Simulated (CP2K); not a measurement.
**CH6Cl2InP (SMILES [CH3][In-]([PH3+])([Cl])[Cl]): GFN2-xTB**

Aim: the vertical ionisation energy of CH6Cl2InP at GFN2-xTB, from 2 runs. 

The results are computed with CP2K 2026.2.

3 further runs of the same task are left out: 1 that didn't finish, 2 set aside as unsound or not needed.

### Step 1. The molecule

CH6Cl2InP has 11 atoms, charge 0, and is taken as a singlet. SMILES: `[CH3][In-]([PH3+])([Cl])[Cl]`. The shape comes from a force field and isn't a relaxed structure.

Bond lengths: C1–In2 2.164 Å, In2–P3 2.451 Å, In2–Cl4 2.356 Å, In2–Cl5 2.384 Å, C1–H6 1.113 Å, C1–H7 1.159 Å, C1–H8 1.073 Å, P3–H9 1.455 Å, P3–H10 1.428 Å, P3–H11 1.400 Å. Some angles: C1–In2–P3 107.7°, C1–In2–Cl4 111.3°, C1–In2–Cl5 111.2°, P3–In2–Cl4 108.0°, P3–In2–Cl5 109.6°, Cl4–In2–Cl5 108.9°, In2–C1–H6 110.5°, In2–C1–H7 107.7°, In2–C1–H8 111.2°, In2–P3–H9 110.7°.

### Step 2. Energy and forces at GFN2-xTB

The input, molecule.pdb:

```
HETATM    1 C    MOL A   1      -1.733   0.202   0.744  1.00  0.00           C
HETATM    2 In   MOL A   1      -0.232   0.232  -0.814  1.00  0.00          IN
HETATM    3 P    MOL A   1       1.885  -0.509   0.174  1.00  0.00           P
HETATM    4 Cl   MOL A   1      -0.780  -1.253  -2.559  1.00  0.00          CL
HETATM    5 Cl   MOL A   1       0.030   2.423  -1.716  1.00  0.00          CL
HETATM    6 H    MOL A   1      -2.597  -0.431   0.441  1.00  0.00           H
HETATM    7 H    MOL A   1      -2.161   1.275   0.843  1.00  0.00           H
HETATM    8 H    MOL A   1      -1.304  -0.063   1.691  1.00  0.00           H
HETATM    9 H    MOL A   1       1.727  -0.764   1.598  1.00  0.00           H
HETATM   10 H    MOL A   1       2.882   0.508   0.064  1.00  0.00           H
HETATM   11 H    MOL A   1       2.348  -1.676  -0.445  1.00  0.00           H
END
```

The input, run.inp:

```
&GLOBAL
   PROJECT_NAME run
   RUN_TYPE ENERGY_FORCE
   PRINT_LEVEL MEDIUM
&END GLOBAL

&FORCE_EVAL
   METHOD Quickstep
   &DFT
      CHARGE 0
      MULTIPLICITY 1
      &QS
         METHOD XTB
         EPS_DEFAULT 1.0E-10
         &XTB
            GFN_TYPE TBLITE
            &TBLITE
               METHOD GFN2
            &END TBLITE
            CHECK_ATOMIC_CHARGES F
         &END XTB
      &END QS
      # cluster boundary conditions
      &POISSON
         PERIODIC NONE
         POISSON_SOLVER ANALYTIC
      &END POISSON
      &SCF
         SCF_GUESS ATOMIC
         EPS_SCF 1.0E-06
         MAX_SCF 150
         ADDED_MOS 8
         &DIAGONALIZATION
            ALGORITHM STANDARD
         &END DIAGONALIZATION
         &MIXING
            METHOD DIRECT_P_MIXING
            ALPHA 0.4
         &END MIXING
         &SMEAR ON
            METHOD FERMI_DIRAC
            ELECTRONIC_TEMPERATURE [K] 300
         &END SMEAR
      &END SCF
      &PRINT
         &MOMENTS
            PERIODIC F
            REFERENCE COM
            MAX_MOMENT 1
         &END MOMENTS
         &MO ON
            ENERGIES T
            OCCUPATION_NUMBERS T
            NDIGITS 6
            &EACH
               QS_SCF 0
            &END EACH
            ADD_LAST NUMERIC
         &END MO
         &HIRSHFELD OFF
         &END HIRSHFELD
      &END PRINT
   &END DFT
   &SUBSYS
      # vacuum box
      &CELL
         ABC [angstrom] 17.5 16.1 16.3
         PERIODIC NONE
      &END CELL
      &TOPOLOGY
         COORD_FILE_NAME molecule.pdb
         COORD_FILE_FORMAT PDB
         CONN_FILE_FORMAT OFF
         &CENTER_COORDINATES
         &END CENTER_COORDINATES
      &END TOPOLOGY
   &END SUBSYS
   &PRINT
      &FORCES ON
      &END FORCES
   &END PRINT
&END FORCE_EVAL
```

On the command line:

```
$ OMP_NUM_THREADS=1 cp2k.psmp -i run.inp > run.out 2>&1
```

The log of the run:

```text
CP2K| version string:                                       CP2K version 2026.2
[...]
 GLOBAL| Method name                                                        CP2K
[...]
 GLOBAL| Run type                                                   ENERGY_FORCE
[...]
                             - Atoms:                                         11
[...]
                             - Spherical basis functions:                     46
[...]
 Number of electrons:                                                         32
[...]
  *** SCF run converged in    19 steps ***
[...]
  Fermi energy:                                                -0.30065094517249
[...]
 TB_DIPOLE| Moment [Debye]          6.14790000      -3.14707511       6.67510496
 TB_DIPOLE| Derivative [a.u.]       0.00000000       0.00000000       0.00000000
[...]
 ENERGY| Total FORCE_EVAL ( QS ) energy [hartree]            -18.087883411040067
 FORCES| Atomic forces [hartree/bohr]
 FORCES|   Atom     x               y               z               |f|
 FORCES|      1 -3.00701179E-02  3.03004745E-02 -5.04434989E-03   4.29857675E-02
 FORCES|      2 -4.19415314E-02  1.95405322E-02 -2.94077303E-02   5.48246209E-02
 FORCES|      3  2.07738087E-02  5.99364668E-04  1.89012367E-02   2.80921184E-02
 FORCES|      4  5.56381688E-03  9.00985990E-04  3.21747393E-03   6.48999017E-03
 FORCES|      5  3.98630621E-03 -8.07689630E-03  3.67688765E-03   9.72863782E-03
 FORCES|      6  1.45484651E-02  5.43753782E-03  8.65935926E-03   1.77822709E-02
 FORCES|      7  1.30907411E-02 -3.03521832E-02 -2.31062954E-03   3.31355027E-02
 FORCES|      8 -2.31388964E-03 -5.90749016E-03  8.07285348E-03   1.02675941E-02
 FORCES|      9  1.21068417E-02  2.43543935E-04 -2.17117753E-02   2.48603322E-02
 FORCES|     10 -3.36159477E-03 -1.83457397E-02  5.36832539E-03   1.94083848E-02
 FORCES|     11  7.61715393E-03  5.65987025E-03  1.05783486E-02   1.42111444E-02
 FORCES| Sum     1.00613962E-16  1.38777878E-17 -2.08166817E-17
 FORCES| Total atomic force                                       1.03677850E-16
[...]
```

It took 0.46 s on 1 thread of Arm Neoverse N1, shared host; peak memory 0.14 GiB.

### Step 3. The doublet cation at the same level

molecule.pdb is that of step 2.

The input, molecule.inp:

```
&GLOBAL
 PROJECT molecule
 RUN_TYPE ENERGY_FORCE
 PRINT_LEVEL MEDIUM
&END GLOBAL

&FORCE_EVAL
 METHOD QUICKSTEP
 &DFT
  CHARGE 1
  MULTIPLICITY 2
  LSD T
  &QS
   METHOD XTB
   EPS_DEFAULT 1.0E-10
   &XTB
    GFN_TYPE TBLITE
    &TBLITE
     METHOD GFN2
    &END TBLITE
    CHECK_ATOMIC_CHARGES F
   &END XTB
  &END QS
  &POISSON
   PERIODIC NONE
   POISSON_SOLVER ANALYTIC
  &END POISSON
  &SCF
   SCF_GUESS ATOMIC
   EPS_SCF 1.0E-06
   MAX_SCF 150
   ADDED_MOS 4
   &DIAGONALIZATION
    ALGORITHM STANDARD
   &END DIAGONALIZATION
   &MIXING
    METHOD DIRECT_P_MIXING
    ALPHA 0.4
   &END MIXING
  &END SCF
  &PRINT
   &MOMENTS
    PERIODIC F
    REFERENCE COM
    MAX_MOMENT 1
   &END MOMENTS
   &MO ON
    ENERGIES T
    OCCUPATION_NUMBERS T
    NDIGITS 6
    &EACH
     QS_SCF 0
    &END EACH
    ADD_LAST NUMERIC
   &END MO
   &HIRSHFELD OFF
   &END HIRSHFELD
  &END PRINT
 &END DFT
 &SUBSYS
  &CELL
   ABC 17.5 16.1 16.3
   PERIODIC NONE
  &END CELL
  &TOPOLOGY
   COORD_FILE_NAME molecule.pdb
   COORD_FILE_FORMAT PDB
   CONN_FILE_FORMAT OFF
   &CENTER_COORDINATES
   &END CENTER_COORDINATES
  &END TOPOLOGY
 &END SUBSYS
 &PRINT
  &FORCES ON
  &END FORCES
 &END PRINT
&END FORCE_EVAL
```

On the command line:

```
$ OMP_NUM_THREADS=1 cp2k.psmp -i molecule.inp > molecule.out 2>&1
```

The log of the run:

```text
CP2K| version string:                                       CP2K version 2026.2
[...]
 GLOBAL| Method name                                                        CP2K
[...]
 GLOBAL| Run type                                                   ENERGY_FORCE
[...]
                             - Atoms:                                         11
[...]
                             - Spherical basis functions:                     46
[...]
 Number of electrons:                                                         16
[...]
  *** SCF run converged in    24 steps ***
[...]
  Fermi energy:                                                -0.56690009872754
[...]
 TB_DIPOLE| Moment [Debye]          4.70831664      -2.78432387       7.14766033
 TB_DIPOLE| Derivative [a.u.]       0.00000000       0.00000000       0.00000000
[...]
 ENERGY| Total FORCE_EVAL ( QS ) energy [hartree]            -17.612170660989435
 FORCES| Atomic forces [hartree/bohr]
 FORCES|   Atom     x               y               z               |f|
 FORCES|      1 -4.91806142E-02  3.16789049E-02  8.30008761E-03   5.90861852E-02
 FORCES|      2 -1.80390308E-02  1.43515409E-02 -3.28133557E-02   4.01009934E-02
 FORCES|      3  2.26376870E-02 -5.82297881E-04  2.24814350E-02   3.19095419E-02
 FORCES|      4  7.58939724E-04  1.61985468E-03  3.84155212E-03   4.23762214E-03
 FORCES|      5 -5.05323601E-04 -6.59805719E-03  4.28405596E-03   7.88307339E-03
 FORCES|      6  1.49522727E-02  3.59754835E-03  3.52715895E-03   1.57782656E-02
 FORCES|      7  1.46211085E-02 -2.74949694E-02 -5.33517927E-03   3.15945295E-02
 FORCES|      8  5.55360829E-03 -6.67020894E-03  4.86342358E-03   9.94922817E-03
 FORCES|      9  9.20091503E-03  5.92221293E-04 -1.99672772E-02   2.19931745E-02
 FORCES|     10 -4.85306272E-03 -1.49145449E-02  3.40383474E-03   1.60493601E-02
 FORCES|     11  4.85350006E-03  4.42000824E-03  7.41426427E-03   9.90273954E-03
 FORCES| Sum    -1.26634814E-16  3.20923843E-17  7.37257477E-17
 FORCES| Total atomic force                                       1.50005943E-16
[...]
```

It took 0.54 s on 1 thread of Arm Neoverse N1, shared host; peak memory 0.14 GiB.

### Step 4. Summary of results

At GFN2-xTB:

```
                                                    quantity         value
                             singlet CH6Cl2InP: total energy  -18.08788 Eh
singlet CH6Cl2InP: dipole moment (from atomic charges alone)        9.61 D
                              singlet CH6Cl2InP: HOMO energy     -10.54 eV
                              singlet CH6Cl2InP: LUMO energy      -7.30 eV
                            singlet CH6Cl2InP: HOMO–LUMO gap       3.24 eV
                 singlet CH6Cl2InP: largest force on an atom    2.819 eV/Å
                                doublet cation: total energy  -17.61217 Eh
          doublet cation: HOMO energy (highest over α and β)     -15.47 eV
           doublet cation: LUMO energy (lowest over α and β)     -15.38 eV
                    doublet cation: largest force on an atom    3.038 eV/Å
          vertical ionisation energy (to the doublet cation)     12.945 eV
```

The vertical ionisation energy comes to 12.94 eV (299 kcal/mol). The largest force (singlet CH6Cl2InP) is 2.82 eV/Å: the shape isn't a stationary point for this species at this level. No empirical shift is applied, and without it xTB methods put this difference several eV too high. The dipole (singlet CH6Cl2InP) comes from point charges on the atoms alone, without atomic dipoles, so it is partial.
